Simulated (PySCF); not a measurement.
# Pr(54+): dipole response in even-tempered 19s12p5d5f4g

How polarisable is Pr(54+) at the levels listed below?

Program: PySCF 2.14.0. Level of theory: unrestricted determinants in a Gaussian basis, no spin-orbit coupling in the energies. These are calculated values, not measurements, unless marked.

**1. The system**

| Property | Result |
| --- | --- |
| Element | praseodymium (Z = 59) |
| Basis | an uncontracted even-tempered set (19 s from 29 bohr⁻², ratio 2.2; 12 p from 37 bohr⁻², ratio 2.2; 5 d from 140 bohr⁻², ratio 2.4; 5 f from 210 bohr⁻², ratio 2.4; 4 g from 320 bohr⁻², ratio 2.4) |
| Hamiltonian | scalar relativity by spin-free X2C-1e |
| State 1 | Pr(54+): [He] 2s2 2p1, 2P determinant |
| Methods | UHF, PBE0 |

The outer shells:

Pr54+ [He] 2s2 2p1
```
[He] core
2s [↑↓]
2p [↑ ][  ][  ]
```

The runs were made by one driver on top of PySCF. The scripts below give each run's settings (the driver also hands on starting orbitals that pick excited configurations), and the logs come from the driver's own runs. The driver starts from symmetry-adapted Hartree-Fock orbitals, holds the occupation by maximum overlap and uses a logarithmic radial grid for functionals, so a plain start would take other cycles.

The integrals over 151 functions and the set-up took 1.1 s of CPU time.

**2. Pr(54+): the ladder of methods**

#### UHF

Contents of input.py:

```python
from pyscf import gto, scf, dft, mp, cc
mol = gto.M(atom="Pr 0 0 0", charge=54, spin=1, symmetry="D2h",
            basis=gto.etbs([(0, 19, 29, 2.2), (1, 12, 37, 2.2), (2, 5, 140, 2.4), (3, 5, 210, 2.4), (4, 4, 320, 2.4)]),
            nucmod="G")
mf = scf.UHF(mol).sfx2c1e()
mf.irrep_nelec = {'Ag': (2, 2), 'B2u': (1, 0)}
mf.kernel()
```

What it wrote:

```text
damping factor = 0
level_shift factor = 0
DIIS = <class 'pyscf.scf.diis.CDIIS'>
diis_start_cycle = 1
diis_space = 10
diis_damp = 0
SCF conv_tol = 1e-09
SCF conv_tol_grad = None
number electrons alpha = 3  beta = 2
cycle= 1 E= -4884.4933453871  delta_E= -0.00438  |g|= 0.034  |ddm|= 0.00327
cycle= 2 E= -4884.49334832702  delta_E= -2.94e-06  |g|= 0.000921  |ddm|= 9.92e-05
cycle= 3 E= -4884.49334832929  delta_E= -2.28e-09  |g|= 2.39e-06  |ddm|= 2.95e-06
cycle= 4 E= -4884.4933483293  delta_E= -1.82e-12  |g|= 1.28e-08  |ddm|= 6.76e-09
converged SCF energy = -4884.4933483293  <S^2> = 0.75002586  2S+1 = 2.0000259
```

It used 35 s of CPU time after the integrals (shared host).

Orbital energies by shell (radii are means over both spins):

```tsv
shell	electrons	mean orbital energy (eV)	spread (eV)	rms radius (bohr)
1s α	1	-47619.3	0	0.0273
1s β	1	-47593.5	0	0.0273
2s α	1	-11436.6	0	0.106
2s β	1	-11387.1	0	0.106
2p α	1	-10906.8	0	0.0933
```

⟨S²⟩ = 0.750, ⟨L²⟩ = 2.00.

The driver then solved the coupled dipole response at imaginary frequencies: mean α = 0.0003871 bohr³ (xx, yy, zz: 0.0004462, 0.0002688, 0.0004462), C₆ = 2.930e-06 au for a like pair.

Spin-orbit coupling, absent here, splits the open shell strongly.

#### PBE0

input.py, as changed from the run before:

```diff
@@ -4,3 +4,3 @@
             nucmod="G")
-mf = scf.UHF(mol).sfx2c1e()
+mf = dft.UKS(mol, xc="PBE0").sfx2c1e()
 mf.irrep_nelec = {'Ag': (2, 2), 'B2u': (1, 0)}
```

What it wrote:

```text
damping factor = 0
level_shift factor = 0
DIIS = <class 'pyscf.scf.diis.CDIIS'>
diis_start_cycle = 1
diis_space = 10
diis_damp = 0
SCF conv_tol = 1e-09
SCF conv_tol_grad = None
number electrons alpha = 3  beta = 2
XC functionals = PBE0
    C. Adamo and V. Barone.,  J. Chem. Phys. 110, 6158 (1999)
    M. Ernzerhof and G. E. Scuseria.,  J. Chem. Phys. 110, 5029 (1999)
cycle= 1 E= -4884.77319578214  delta_E= -0.00561  |g|= 0.0169  |ddm|= 0.00504
cycle= 2 E= -4884.7731963194  delta_E= -5.37e-07  |g|= 0.000231  |ddm|= 4.33e-05
cycle= 3 E= -4884.77319631953  delta_E= -1.31e-10  |g|= 8.33e-07  |ddm|= 6.74e-07
converged SCF energy = -4884.77319631953  <S^2> = 0.75001352  2S+1 = 2.0000135
```

CPU time 35 s on a shared host, the integrals not counted.

The driver then solved the coupled dipole response at imaginary frequencies: mean α = 0.0003827 bohr³ (xx, yy, zz: 0.0004418, 0.0002647, 0.0004418), C₆ = 2.879e-06 au for a like pair.

Radial density 4πr²ρ of Pr(54+) at UHF, without picture-change correction:

```tsv
r (bohr)	density	spin density
0.000558	1.82	0.000
0.000938	4.03	0.000
0.00158	8.68	0.001
0.00265	17.9	0.003
0.00446	34.0	0.017
0.00751	56.3	0.095
0.0126	73.3	0.475
0.0212	63.6	1.997
0.0357	33.5	6.164
0.0601	30.1	11.059
0.101	28.2	7.826
0.170	4.84	1.145
0.286	0.0495	0.012
```

**3. Polarisabilities and C₆**

Pr(54+), in atomic units:

```tsv
method	mean α	C₆ (like pair)	S(−4)
UHF	0.0003871	2.930e-06	7.425e-07
PBE0	0.0003827	2.879e-06	7.292e-07
```

α(iu) at PBE0:

```tsv
u (hartree)	α(iu) (bohr³)
0	0.0003827
3.00	0.0003763
6.00	0.0003583
12.0	0.0003017
18.0	0.0002410
24.0	0.0001905
30.0	0.0001524
45.0	9.631e-05
60.0	6.932e-05
90.0	4.584e-05
150	2.984e-05
```

**4. What came out**

| quantity | value |
| --- | --- |
| α of Pr(54+) | 0.0003827 (PBE0) to 0.0003871 (UHF) bohr³ |

**Reading.** A single London oscillator with the computed α and C₆ of Pr(54+) at UHF would have ω = 4 C₆ / (3 α²) = 26.1 hartree. All values hold for this basis alone; no basis-set limit was taken.
